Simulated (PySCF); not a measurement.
# NBrO (nitrosyl bromide): levels of theory compared

Wanted: a comparison of 4 runs (B2PLYP/STO-6G, M06-2X/STO-6G, UPBE0/STO-6G, MP2/STO-6G) of NBrO (nitrosyl bromide). 

Program for the calculation: PySCF 2.14.0.

12 further runs of the same task are left out: 5 that didn't finish, 7 set aside as unsound or not needed.

## (1) The structure to begin with

NBrO: 3 atoms, total charge 0, spin state singlet. As SMILES, `O=NBr`. The N2–Br3 distance was set to 3.570 Å, away from the relaxed value. At this shape a bond of the SMILES string is far longer than usual.

Bond lengths: O1–N2 1.157 Å.

## (2) A single-point energy at B2PLYP/STO-6G (run 1)

Input file job.py:

```python
from pyscf import gto, dft, mp

mol = gto.M(
    atom=[
    ('O', (1.573672, -2.080647, 0.642291)),
    ('N', (0.558192, -2.024187, 0.089961)),
    ('Br', (-0.865960, 1.220600, -0.345330)),
],
    verbose=4,
    max_memory=1860,
    basis='sto-6g',
)

myscf = dft.RKS(mol)
myscf.xc = '0.53*HF + 0.47*B88, 0.73*LYP'
myscf.grids.level = 5
myscf.conv_tol = 1e-10
myscf.kernel()
if not myscf.converged:
    myscf = myscf.newton().run(myscf.mo_coeff, myscf.mo_occ)

pt = mp.MP2(myscf, frozen=11).run()
etot = myscf.e_tot + 0.27 * pt.e_corr
print('PT2 part  %.8f' % (0.27 * pt.e_corr))
print(f'total energy: {etot:.8f} hartree')
```

Launch:

```bash
$ OMP_NUM_THREADS=1 python job.py
```

What it wrote:

```text
PySCF version 2.14.0

[... 92 lines left out ...]
SCF not converged.
SCF energy = -2689.53268667776
[... 59 lines left out ...]
converged SCF energy = -2689.71163166716
[... 1 line left out ...]
******** <class 'pyscf.mp.mp2.RMP2'> ********
nocc = 14, nmo = 17
frozen orbitals 11
E(RMP2) = -2690.14388856594  E_corr = -0.432256898784626
E(SCS-RMP2) = -2690.18171395226  E_corr = -0.470082285102416
E_corr(same-spin) = -0.0561069155066942
E_corr(oppo-spin) = -0.376149983277932
PT2 part  -0.11670936
total energy: -2689.82834103 hartree
```

Run time: 20 s. Hardware: 1 thread of AMD EPYC 7R43 (Zen 3), shared host; peak memory 0.26 GiB.

## (3) A single-point energy at M06-2X/STO-6G (run 2)

Input file input.py:

```python
from pyscf import gto, dft

mol = gto.M(
    atom='O 1.573672 -2.080647 0.642291; N 0.558192 -2.024187 0.089961; Br -0.865960 1.220600 -0.345330',
    max_memory=1860,
    charge=0,
    basis='sto-6g',
    verbose=3,
)

mf = dft.RKS(mol)
mf.xc = 'm06-2x'
mf.conv_tol = 1e-10
mf.grids.level = 5
mf.kernel()
if not mf.converged:
    mf = mf.newton().run(mf.mo_coeff, mf.mo_occ)

etot = mf.e_tot
print('E = %.10f Eh' % etot)
```

Launch:

```bash
$ OMP_NUM_THREADS=1 python input.py
```

What it wrote:

```text
SCF not converged.
SCF energy = -2690.21040661959
converged SCF energy = -2690.21040661206
E = -2690.2104066121 Eh
```

It took 24 s on 1 thread of AMD EPYC 7R43 (Zen 3), shared host; peak memory 0.27 GiB.

## (4) The energy at UPBE0/STO-6G (run 3)

Input file calc.py:

```python
from pyscf import gto, dft

mol = gto.M(
    atom='O 1.573672 -2.080647 0.642291; N 0.558192 -2.024187 0.089961; Br -0.865960 1.220600 -0.345330',
    charge=0,
    max_memory=1860,
    verbose=4,
    basis='sto-6g',
)

ks = dft.UKS(mol, xc='pbe0')
ks.conv_tol = 1e-10
ks.grids.level = 5
ks.kernel()
if not ks.converged:
    ks = ks.newton().run(ks.mo_coeff, ks.mo_occ)
for _ in range(3):
    mo, _, stable, _ = ks.stability(return_status=True)
    if stable:
        break
    ks.kernel(ks.make_rdm1(mo, ks.mo_occ))

e_final = ks.e_tot
print('E = %.10f Eh' % e_final)
```

Launch:

```bash
$ OMP_NUM_THREADS=1 python calc.py
```

What it wrote:

```text
PySCF version 2.14.0

[... 129 lines left out ...]
SCF not converged.
SCF energy = -2689.74236541921 after 50 cycles  <S^2> = 0.00017057379  2S+1 = 1.0003411
[... 60 lines left out ...]
converged SCF energy = -2690.00479150729  <S^2> = 0.94727657  2S+1 = 2.1884027
[... 2 lines left out ...]
E = -2690.0047915073 Eh
```

Run time: 45 s. Hardware: 1 thread of AMD EPYC 7R43 (Zen 3), shared host; peak memory 0.37 GiB.

## (5) A single-point energy at MP2/STO-6G (run 4)

Input file mol.xyz:

```xyz
3
BrNO
O      1.573672    -2.080647     0.642291
N      0.558192    -2.024187     0.089961
Br    -0.865960     1.220600    -0.345330
```

Input file calc.py:

```python
from pyscf import gto, scf, mp

mol = gto.Mole()
mol.atom = 'mol.xyz'
mol.basis = 'sto-6g'
mol.max_memory = 1860
mol.verbose = 3
mol.charge = 0
mol.build()

myscf = scf.RHF(mol)
myscf.conv_tol = 1e-10
myscf.kernel()
if not myscf.converged:
    myscf = myscf.newton().run(myscf.mo_coeff, myscf.mo_occ)

pt = mp.MP2(myscf, frozen=11).run()
e_tot = pt.e_tot
print('E = %.10f Eh' % e_tot)
```

Launch:

```bash
$ OMP_NUM_THREADS=1 python calc.py
```

What it wrote:

```text
converged SCF energy = -2688.16966880723
E(RMP2) = -2688.47257760656  E_corr = -0.30290879932657
E(SCS-RMP2) = -2688.4948087639  E_corr = -0.325139956665567
E = -2688.4725776066 Eh
```

Run time: 1.6 s. Hardware: 1 thread of AMD EPYC 7R43 (Zen 3), shared host; peak memory 0.11 GiB.

## (6) The series

```
run          level  frozen core orbitals  follow instability   energy (Eh)  dipole moment (D) of the reference  HOMO energy (eV)  LUMO energy (eV)  wall time
  1  B2PLYP/STO-6G                    11                   –  -2689.828341                                4.42             -4.33             -1.86       20 s
  2  M06-2X/STO-6G                     –                   –  -2690.210407                                4.88             -4.24             -2.28       24 s
  3   UPBE0/STO-6G                     –                 yes  -2690.004792                                1.07             -4.09             -2.31       45 s
  4     MP2/STO-6G                    11                   –  -2688.472578                                5.89             -4.48             -0.80      1.6 s
```

## (7) Outcome

| quantity | value |
| --- | --- |
| run 4: total energy | -2688.47258 Eh |
| run 4: dipole moment (Hartree–Fock density) | 5.89 D |
| run 4: HOMO energy (Hartree–Fock orbitals) | -4.48 eV |
| run 4: LUMO energy (Hartree–Fock orbitals) | -0.80 eV |
| run 4: HOMO–LUMO gap (Hartree–Fock orbitals) | 3.68 eV |
| run 4: correlation energy (11 core orbitals frozen) | -302.9 mEh |

**Reading.** Over runs 1, 2, 3 the dipole moment (its size) runs from 1.07 D (UPBE0/STO-6G) to 4.88 D (M06-2X/STO-6G). Over runs 1, 2, 3 the HOMO–LUMO gap runs from 1.78 eV (UPBE0/STO-6G) to 2.47 eV (B2PLYP/STO-6G). A double hybrid's value is that of its SCF part. Totals of different functionals can't be ranked against each other. In runs 1, 2, 3, 4 the basis is minimal, so the values are rough. In runs 1, 2, 4 a closed-shell determinant meets a far-stretched bond, which it describes badly. Spin contamination of the reference: run 3 ⟨S²⟩ = 0.95. Where it is this large, the reference is a mixture of spin states, and values that rest on it are in doubt. All runs together took 90 s, the longest 45 s.
